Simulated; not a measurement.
# CaIn2: the cost of one run

Method: DFT PBE, scalar-relativistic, plane waves, PAW.

## 1. The structure to begin with

Symmetry: Fm-3m, No. 225, cubic system. The conventional cell has a = 6.528 Å, b = 6.528 Å, c = 6.528 Å, α = 90.00°, β = 90.00°, γ = 90.00°. Around Ca (site symmetry m-3m) lie 8 In at 2.83 Å. Around In (site symmetry -43m) lie 4 Ca at 2.83 Å.

Structure file:

```
CELL_PARAMETERS angstrom
0.00000 3.26419 3.26419
3.26419 0.00000 3.26419
3.26419 3.26419 0.00000
ATOMIC_POSITIONS crystal
Ca 0.00000 0.00000 0.00000
In 0.25000 0.25000 0.25000
In 0.75000 0.75000 0.75000
```

Recipe of the guess: species swapped into a database cell of CaCl2 (Fm-3m, No. 225), with In on the Cl sites. Lengths come from tabulated atomic sizes and are only a guess.

## 2. Probe: one point on a coarse mesh

Contents of input.yaml:

```yaml
crystal:
  lattice:
    - [0.0, 3.26419435, 3.26419435]
    - [3.26419435, 0.0, 3.26419435]
    - [3.26419435, 3.26419435, 0.0]
  atoms:
    - { symbol: Ca, position: [0.0, 0.0, 0.0] }
    - { symbol: In, position: [0.25, 0.25, 0.25] }
    - { symbol: In, position: [0.75, 0.75, 0.75] }
basis:
  ecutwfc: 420
kpoints:
  mp_grid: { grid: [4, 4, 4] }
hamiltonian:
  xc: pbe
scf:
  occupations: { method: gaussian, width: 0.1 }
  lower_state_search: "off"
output:
  forces: true
  stress: true
  eigenvalues: true
```

Launch:

```sh
dft run input.yaml --threads 1 --pin off --max-ram 2560MiB --backend cpu --events-out ev --progress --plain --runs-dir out
```

**Question.** How long does this run take on 1 thread of Arm Neoverse V1, shared host, and how much memory does it need?

About 1.1 s, with a peak of 0.3 GiB.
